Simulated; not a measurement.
# Ti3CN3: the cost of one run

Computed with an electronic-structure code (DFT PBE, scalar-relativistic, plane waves, PAW, unless a step's input says otherwise).

3 further runs of the same task are left out: 1 for a known fault of the program, 2 set aside as unsound or not needed.

## Step 1: The system as given

Symmetry: Fm-3m, No. 225, cubic system. Conventional cell: a = 4.244 Å, b = 4.244 Å, c = 4.244 Å, α = 90.00°, β = 90.00°, γ = 90.00°. Ti (site symmetry m-3m) has 6 N at 2.12 Å as nearest neighbours. N (site symmetry m-3m) has 6 Ti at 2.12 Å as nearest neighbours.

Structure file:

```cif
data_structure
_symmetry_space_group_name_H-M 'P 1'
_symmetry_Int_Tables_number 1
_cell_length_a 3.0010
_cell_length_b 3.0010
_cell_length_c 3.0010
_cell_angle_alpha 60.000
_cell_angle_beta 60.000
_cell_angle_gamma 60.000
_cell_volume 19.11
loop_
_atom_site_label
_atom_site_type_symbol
_atom_site_fract_x
_atom_site_fract_y
_atom_site_fract_z
_atom_site_occupancy
Ti1 Ti 0.00000 0.00000 0.00000 1
N1 N 0.50000 0.50000 0.50000 1
```

Source of the structure: the Crystallography Open Database.

## Step 5: Plan of the scan

Atoms count from 1 in the order of the input.

C is moved over the surface cell; relaxed at each place: the height of the adsorbate's atoms; substrate rigid; the origin of the map has the adsorbate above Ti6.

First coordinate, position of C7 along the first surface vector, from above Ti6: 6 values from 0.000 to 0.833, periodic. Second coordinate, position of C7 along the second surface vector, from above Ti6: 6 values from 0.000 to 0.833, periodic.

Relaxed at each point: the height of the adsorbate's atoms; substrate rigid. Points are written as (first, second).

The two vectors of the plane (Å): (3.003, 0.000, 0.000); (-1.501, 2.600, 0.000).

(The set-up runs are not shown.)

## Step 6: Grid point (0/6, 0/6) of the map's two axes

The input, input.yaml:

```yaml
crystal:
  lattice:
    - [3.0028555063, 0.0, 0.0]
    - [-1.5014277532, 2.6005491524, 0.0]
    - [0.0, 0.0, 21.5541471692]
  atoms:
    - { symbol: "N", position: [0.3333333333, 0.6666666667, 0.1855791356] }
    - { symbol: Ti, position: [0.6666666667, 0.3333333333, 0.2424549943] }
    - { symbol: "N", position: [0.0, 0.0, 0.2993308528] }
    - { symbol: Ti, position: [0.3333333333, 0.6666666667, 0.357509783] }
    - { symbol: "N", position: [0.6666666667, 0.3333333333, 0.4147299344] }
    - { symbol: Ti, position: [0.0, 0.0, 0.4664599852] }
    - { symbol: C, position: [0.0, 0.0, 0.5759516752] }
basis:
  ecutwfc: 420
kpoints:
  mp_grid: { grid: [9, 9, 1] }
hamiltonian:
  xc: pbe
  pseudopotentials: { kind: paw, paw: { folder: soft_1 } }
scf:
  occupations: { method: gaussian, width: 0.1 }
output:
  forces: true
  eigenvalues: true
relax:
  adjacent_minimum: "off"
  f_tol: 0.025
  max_steps: 16
  constraints: [{ sites: [0, 1, 2, 3, 4, 5] }, { sites: [6], fix: xy }]
efield:
  axis: 3
  dipole_correction: true
  ramp_width: 0.04
```

Command:

```sh
> dft run input.yaml --threads 2 --pin off --max-ram 6144MiB --backend cpu --events-out ev --progress --plain --runs-dir out
```

Q: Estimate wall time and peak memory on 2 threads of AMD EPYC 9R45 (Zen 5), shared host.

About 6.6 s, with a peak of 0.47 GiB.
